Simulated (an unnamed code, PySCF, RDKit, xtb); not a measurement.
# Solving LiPS2, step by step, part 2 of 2

Task: start from the formula LiPS2, draw up candidate structures, narrow them down in stages, and characterise the one that lies lowest at 298.15 K.

xtb, the unnamed code and PySCF; isolated molecules. Earlier steps stand in the parts before.

### Step 13. Frequencies after a tight-binding relaxation (GFN2-xTB)

Input file start.xyz:

```xyz
4
c593
Li    -0.661778    -0.851100     1.534636
P      0.050318     0.316708    -0.843673
S     -1.478086     0.952975     0.335575
S      0.983095    -1.296611    -0.032128
```

The run is started by

```console
$ xtb start.xyz --gfn 2 --ohess tight
```

What it wrote, shortened:

```text
* xtb version 6.7.1
[...]
          :  # basis functions                  34          :
[...]
          :  # electrons                        18          :
[...]
          :  Hamiltonian                  GFN2-xTB          :
[...]
          :  net charge                          0          :
          :  unpaired electrons                  0          :
[...]
   *** convergence criteria satisfied after 11 iterations ***
[...]
   *** GEOMETRY OPTIMIZATION CONVERGED AFTER 6 ITERATIONS ***
[...]
   *** convergence criteria satisfied after 3 iterations ***
[...]
         ::                     SUMMARY                     ::
         :::::::::::::::::::::::::::::::::::::::::::::::::::::
         :: total energy              -9.372286494572 Eh    ::
         :: gradient norm              0.000397881036 Eh/a0 ::
         :: HOMO-LUMO gap              1.465532801076 eV    ::
         ::.................................................::
         :: SCC energy                -9.411013392736 Eh    ::
         :: -> isotropic ES            0.047027426091 Eh    ::
         :: -> anisotropic ES         -0.002352710409 Eh    ::
         :: -> anisotropic XC          0.003386359331 Eh    ::
         :: -> dispersion             -0.003831065073 Eh    ::
         :: repulsion energy           0.038726898164 Eh    ::
         :: add. restraining           0.000000000000 Eh    ::
         :: total charge              -0.000000000000 e     ::
         :::::::::::::::::::::::::::::::::::::::::::::::::::::
[...]
         9        2.0000           -0.3770660             -10.2605 (HOMO)
        10                         -0.3232087              -8.7950 (LUMO)
[...]
     #   Z          covCN         q      C6AA      α(0)
     1   3          2.171     0.658    31.281    16.916
     2  15          2.510     0.002   165.894    23.528
     3  16          1.697    -0.330   155.375    20.983
     4  16          1.697    -0.330   155.375    20.983
[...]
molecular dipole:
                 x           y           z       tot (Debye)
 q only:       -0.539      -0.883       1.799
   full:       -0.418      -0.686       1.396       4.093
molecular quadrupole (traceless):
[...]
          | TOTAL ENERGY               -9.372286494572 Eh   |
          | TOTAL ENTHALPY             -9.361021321913 Eh   |
          | TOTAL FREE ENERGY          -9.395644722169 Eh   |
          | GRADIENT NORM               0.000397930952 Eh/α |
[...]
```

### Step 14. Electronic excitations (TD-PBE0/def2-SVPD)

An in-house driver calls PySCF's response routines at TD-PBE0/def2-SVPD; it has no typed input.

What it wrote:

```text
coarse grid: 5952 points
cycle   1  E = -1144.4488104618  dE =  2.740e-01  |g| = 3.538e-01  |ddm| = 2.480e+00
cycle   2  E = -1144.3592000169  dE =  8.961e-02  |g| = 6.303e-01  |ddm| = 1.226e+00
cycle   3  E = -1144.4903144466  dE = -1.311e-01  |g| = 6.227e-02  |ddm| = 7.839e-01
cycle   4  E = -1144.4916991654  dE = -1.385e-03  |g| = 1.637e-02  |ddm| = 1.092e-01
cycle   5  E = -1144.4917909672  dE = -9.180e-05  |g| = 2.466e-03  |ddm| = 2.635e-02
cycle   6  E = -1144.4917922912  dE = -1.324e-06  |g| = 1.791e-03  |ddm| = 6.237e-03
final grid: 46272 points
cycle   7  E = -1144.5951893991  dE = -2.348e-05  |g| = 5.609e-03  |ddm| = 4.761e-02
cycle   8  E = -1144.5951761204  dE =  1.328e-05  |g| = 8.176e-03  |ddm| = 1.981e-02
cycle   9  E = -1144.5951983210  dE = -2.220e-05  |g| = 2.021e-03  |ddm| = 1.328e-02
cycle  10  E = -1144.5951998600  dE = -1.539e-06  |g| = 2.507e-04  |ddm| = 3.196e-03
cycle  11  E = -1144.5951998764  dE = -1.639e-08  |g| = 1.484e-04  |ddm| = 5.476e-04
cycle  12  E = -1144.5951998845  dE = -8.073e-09  |g| = 1.693e-05  |ddm| = 2.022e-04
cycle  13  E = -1144.5951998846  dE = -1.137e-10  |g| = 2.538e-06  |ddm| = 3.781e-05
converged SCF energy = -1144.5951998846

Static polarisability (au): isotropic 79.553, principal 55.108 74.805 108.746

Singlet excitations
state   eV       nm        f      main configurations
  1   2.5760    481.3   0.00013   H->L 1.00
  2   2.9405    421.6   0.00000   H-2->L 1.00
  3   3.6084    343.6   0.08502   H-1->L 0.93
  4   5.0567    245.2   0.09944   H->L+1 0.97
  5   5.2326    236.9   0.00000   H-1->L+1 0.99
  6   5.2967    234.1   0.00111   H-4->L 0.99
  7   5.3577    231.4   0.00116   H-2->L+1 0.96
  8   5.4827    226.1   0.00559   H-3->L 0.57, H->L+3 0.38

Triplet excitations (Tamm-Dancoff, eV): 1.8157 2.2092 2.6515
```

The roots found:

| excited state | energy (eV) | strength |
| --- | --- | --- |
| 1 | 2.576 | 0.0001 |
| 2 | 2.941 | 0.0000 |
| 3 | 3.608 | 0.0850 |
| 4 | 5.057 | 0.0994 |
| 5 | 5.233 | 0.0000 |
| 6 | 5.297 | 0.0011 |
| 7 | 5.358 | 0.0012 |
| 8 | 5.483 | 0.0056 |

### Step 15. NMR shieldings (GIAO PBE0/pcSseg-1)

An in-house driver calls PySCF's response routines at GIAO PBE0/pcSseg-1; it has no typed input.

What it wrote:

```text
coarse grid: 5952 points
cycle   1  E = -1144.8182817167  dE =  3.101e-01  |g| = 3.842e-01  |ddm| = 2.180e+00
cycle   2  E = -1144.7189500266  dE =  9.933e-02  |g| = 6.919e-01  |ddm| = 1.170e+00
cycle   3  E = -1144.8651771506  dE = -1.462e-01  |g| = 5.243e-02  |ddm| = 7.865e-01
cycle   4  E = -1144.8660391978  dE = -8.620e-04  |g| = 2.215e-02  |ddm| = 9.955e-02
cycle   5  E = -1144.8661788912  dE = -1.397e-04  |g| = 2.220e-03  |ddm| = 2.665e-02
cycle   6  E = -1144.8661774631  dE =  1.428e-06  |g| = 2.990e-03  |ddm| = 7.127e-03
final grid: 46272 points
cycle   7  E = -1144.8848365614  dE = -2.008e-05  |g| = 7.357e-03  |ddm| = 2.721e-02
cycle   8  E = -1144.8847892780  dE =  4.728e-05  |g| = 1.348e-02  |ddm| = 2.815e-02
cycle   9  E = -1144.8848518676  dE = -6.259e-05  |g| = 2.118e-03  |ddm| = 2.063e-02
cycle  10  E = -1144.8848532733  dE = -1.406e-06  |g| = 2.295e-04  |ddm| = 2.943e-03
cycle  11  E = -1144.8848532834  dE = -1.010e-08  |g| = 1.597e-04  |ddm| = 4.686e-04
cycle  12  E = -1144.8848532917  dE = -8.321e-09  |g| = 1.641e-05  |ddm| = 1.841e-04
cycle  13  E = -1144.8848532918  dE = -8.549e-11  |g| = 3.201e-06  |ddm| = 2.323e-05
converged SCF energy = -1144.8848532918

GIAO shielding tensors (ppm)
atom      isotropic    diamagn.    paramagn.     s11        s22        s33       span
  0 Li      88.506     100.233     -11.726     83.972     89.028     92.520      8.548
  1 P     -668.232     962.889   -1631.121  -1702.937   -496.260    194.500   1897.437
  2 S     -270.290    1057.506   -1327.796  -1192.242   -274.279    655.651   1847.893
  3 S     -270.311    1057.533   -1327.844  -1192.283   -274.307    655.656   1847.938
```

Isotropic shieldings (absolute, not shifts):

| atoms | shielding (ppm) |
| --- | --- |
| Li1 | 88.5 |
| P2 | -668.2 |
| S3 | -270.3 |
| S4 | -270.3 |

### Step 16. The cation at the same geometry (PBE0/def2-TZVPD)

Input file input.yaml:

```yaml
crystal:
  periodic: [false, false, false]
  atoms:
    - symbol: Li
      position_ang: [-0.661778, -0.851100, 1.534636]
    - symbol: P
      position_ang: [0.050318, 0.316708, -0.843673]
    - symbol: S
      position_ang: [-1.478086, 0.952975, 0.335575]
    - symbol: S
      position_ang: [0.983095, -1.296611, -0.032128]
basis:
  gaussian:
    orbitals: def2-TZVPD
total_charge: 1
magnetization:
  spin_polarized: true
  initial_magnetization: 1
hamiltonian:
  xc: pbe0
```

The run is started by

```console
$ dft run input.yaml --threads 1 --pin off --max-ram 2610MiB --events-out events.jsonl --progress --plain --runs-dir runs
```

What it wrote:

```text
Warning: RAYON_NUM_THREADS=1 ignored (pool sized by the plan → 1); use --threads N
[... 2 set-up lines as earlier in the session ...]
  parameter a = 0.25
  parameter kappa = 0.804
  parameter beta = 0.06672455060314922
  exchange = (1 - a)*pbe_x(kappa = kappa, mu = beta*pi^2/3) + a*exact_x
  correlation = pbe_c(beta = beta)
1087 factors; their error is unknown
mean field evaluation 1: about -31143.9587 eV, gradient 2.6e1 eV
mean field evaluation 2: about -31141.2747 eV, gradient 3.4e1 eV
mean field evaluation 4: about -31147.6178 eV, gradient 2.1e0 eV
mean field evaluation 8: about -31147.6448 eV, gradient 9.0e-2 eV
mean field evaluation 16: about -31147.7302 eV, gradient 5.7e-4 eV
mean field evaluation 32: about -31147.4199 eV, gradient 4.2e0 eV
mean field -31147.73021451 eV, -1144.6579726935 hartree, gradient 1.5e-5 eV, S^2 0.760794; 6 other end points of the search recorded, 0 dependent functions left out
reference -31147.73025542 eV, -1144.6579741968 hartree; 25, 24 occupied and 127, 128 virtual orbitals, 1087 factors
Total energy: -31147.73025542 eV, -1144.6579741968 hartree
```

It took 34 s on 1 thread of Arm Neoverse V1, shared host; peak memory 0.59 GiB.

Difference from the parent: 8.82 eV.

### Step 17. The anion at the same geometry (PBE0/def2-TZVPD)

Input file input.yaml:

```yaml
crystal:
  periodic: [false, false, false]
  atoms:
    - {symbol: Li, position_ang: [-0.661778, -0.851100, 1.534636]}
    - {symbol: P, position_ang: [0.050318, 0.316708, -0.843673]}
    - {symbol: S, position_ang: [-1.478086, 0.952975, 0.335575]}
    - {symbol: S, position_ang: [0.983095, -1.296611, -0.032128]}
basis:
  gaussian: {orbitals: def2-TZVPD}
magnetization: {spin_polarized: true, initial_magnetization: 1}
total_charge: -1
hamiltonian: {xc: pbe0}
scf: {lower_state_search: off}
```

The run is started by

```console
$ dft run input.yaml --threads 1 --pin off --max-ram 2610MiB --events-out events.jsonl --progress --plain --runs-dir runs
```

What it wrote, shortened:

```text
Warning: RAYON_NUM_THREADS=1 ignored (pool sized by the plan → 1); use --threads N
[... 2 set-up lines as earlier in the session ...]
[...]
1087 factors; their error is unknown
[...]
mean field -31157.69281060 eV, -1145.0240913469 hartree, gradient 1.5e-6 eV, S^2 0.756918; 0 other end points of the search recorded, 0 dependent functions left out
reference -31157.69284882 eV, -1145.0240927513 hartree; 26, 25 occupied and 126, 127 virtual orbitals, 1087 factors
Total energy: -31157.69284882 eV, -1145.0240927513 hartree
Checks for a lower state left out: stability, starts, cluster_reference, orbital_swaps, neighbouring_geometries, increment
```

It took 6.6 s on 1 thread of Arm Neoverse V1, shared host.

Parent less the species with the added electron: 1.14 eV.

### Step 18. The triplet at the same geometry (PBE0/def2-TZVPD)

input.yaml: that of step 17 with these lines changed.

```diff
@@ -8,6 +8,9 @@
 basis:
-  gaussian: {orbitals: def2-TZVPD}
-magnetization: {spin_polarized: true, initial_magnetization: 1}
-total_charge: -1
-hamiltonian: {xc: pbe0}
-scf: {lower_state_search: off}
+  gaussian:
+    orbitals: def2-TZVPD
+hamiltonian:
+  xc: pbe0
+total_charge: 0
+magnetization:
+  spin_polarized: true
+  initial_magnetization: 2
```

The run is started by

```console
$ dft run input.yaml --threads 1 --pin off --max-ram 2610MiB --events-out events.jsonl --progress --plain --runs-dir runs
```

What it wrote, shortened:

```text
Warning: RAYON_NUM_THREADS=1 ignored (pool sized by the plan → 1); use --threads N
[... 7 set-up lines as earlier in the session ...]
1087 factors; their error is unknown
mean field evaluation 1: about -31153.0562 eV, gradient 1.6e1 eV
mean field evaluation 2: about -31152.6932 eV, gradient 1.9e1 eV
mean field evaluation 4: about -31154.6563 eV, gradient 1.4e0 eV
mean field evaluation 8: about -31154.6695 eV, gradient 4.2e-2 eV
mean field evaluation 16: about -31154.7552 eV, gradient 4.9e-4 eV
mean field evaluation 32: about -31154.0608 eV, gradient 5.9e0 eV
mean field -31154.75518281 eV, -1144.9161355168 hartree, gradient 8.3e-6 eV, S^2 2.011780; 4 other end points of the search recorded, 0 dependent functions left out
reference -31154.75522920 eV, -1144.9161372216 hartree; 26, 24 occupied and 126, 128 virtual orbitals, 1087 factors
Total energy: -31154.75522920 eV, -1144.9161372216 hartree
```

It took 19 s on 1 thread of Arm Neoverse V1, shared host.

It lies 1.80 eV above the singlet.

### Step 19. Stability of the closed-shell solution (PBE0/def2-SVP)

Input file input.py:

```python
from pyscf import gto, dft

molecule = gto.Mole()
molecule.atom = 'Li -0.661778 -0.851100 1.534636; P 0.050318 0.316708 -0.843673; S -1.478086 0.952975 0.335575; S 0.983095 -1.296611 -0.032128'
molecule.charge = 0
molecule.basis = 'def2-svp'
molecule.max_memory = 1860
molecule.spin = 0
molecule.verbose = 3
molecule.build()

calc0 = dft.RKS(molecule, xc='pbe0')
calc0 = calc0.density_fit(auxbasis='def2-universal-jkfit')
calc0.max_cycle = 100
calc0.grids.level = 3
calc0.kernel()
if not calc0.converged:
    calc0 = calc0.newton().run(calc0.mo_coeff, calc0.mo_occ)

etot = calc0.e_tot
print('E(%s) = %.9f' % ('PBE0', etot))
mo_i, mo_e, stable_i, stable_e = calc0.stability(internal=True, external=True, return_status=True)
print('stable: internal', stable_i, 'external', stable_e)
```

The run is started by

```console
$ OMP_NUM_THREADS=1 python input.py
```

What it wrote:

```text
converged SCF energy = -1144.57762482121
E(PBE0) = -1144.577624821
<class 'pyscf.df.df_jk.DFRKS'> wavefunction is stable in the internal stability analysis
<class 'pyscf.df.df_jk.DFRKS'> wavefunction is stable in the real -> complex stability analysis
<class 'pyscf.df.df_jk.DFRKS'> wavefunction is stable in the RHF/RKS -> UHF/UKS stability analysis
stable: internal True external True
```

### Step 20. What came out

The summary covers parts 1 to 2.

| quantity | value |
| --- | --- |
| lowest structure found | [Li]1[S][P][S]1 ‡, singlet, C2v |
| next finalist | [S][P]1[Li][S]1 ‡, singlet, 16.8 kcal/mol higher in G |
| share at equilibrium, among the finalists | 100.0 % |
| funnel | 30 starts, 6 minima at GFN2-xTB, 7 screening runs, 3 relaxed, 3 ranked |
| harmonic wavenumbers, lowest and highest (B3LYP/6-31G*) | 129 and 598 cm⁻¹ |
| rotational constants, same geometry | 0.3204, 0.09345, 0.07235 cm⁻¹ |
| dipole moment (PBE0/def2-TZVPD) | 4.07 D |
| HOMO energy (PBE0/def2-TZVPD) | -6.84 eV |
| LUMO energy (PBE0/def2-TZVPD) | -2.90 eV |
| HOMO–LUMO gap (PBE0/def2-TZVPD) | 3.94 eV |
| lowest excitation (TD-PBE0/def2-SVPD) | 2.58 eV (f = 0.000) |
| strongest of the states computed, same level | 5.06 eV (f = 0.099) |
| lowest triplet excitation, same level, Tamm-Dancoff | 1.82 eV |
| vertical ionisation energy | 8.82 eV |
| vertical electron affinity | 1.14 eV |
| vertical triplet less singlet | +1.80 eV |

**Reading.** `[Li]1[S][P][S]1` ‡ comes out lowest. The next finalist is drawn with the same bonds, or is the same ion pair with the metal elsewhere. B3LYP/6-31G*, HF/def2-TZVPP and MP2/def2-TZVPP already put its bonding pattern lowest among the structures in one piece. A large T1 diagnostic among the finalists warns that one reference determinant may not suffice. It concerns: the winner. The search is not exhaustive (a finite list of starts, one conformer a finalist), so a lower isomer can't be ruled out. Bonds to the alkali or alkaline-earth atom are largely ionic, and its place along soft bends is ill-defined. The lowest isomer need not be the one that is made and kept in a bottle, which depends on barriers.

‡ marks the bonded skeleton alone, with all bonds drawn single: no Lewis structure was assigned that passes a check against the bond lengths.
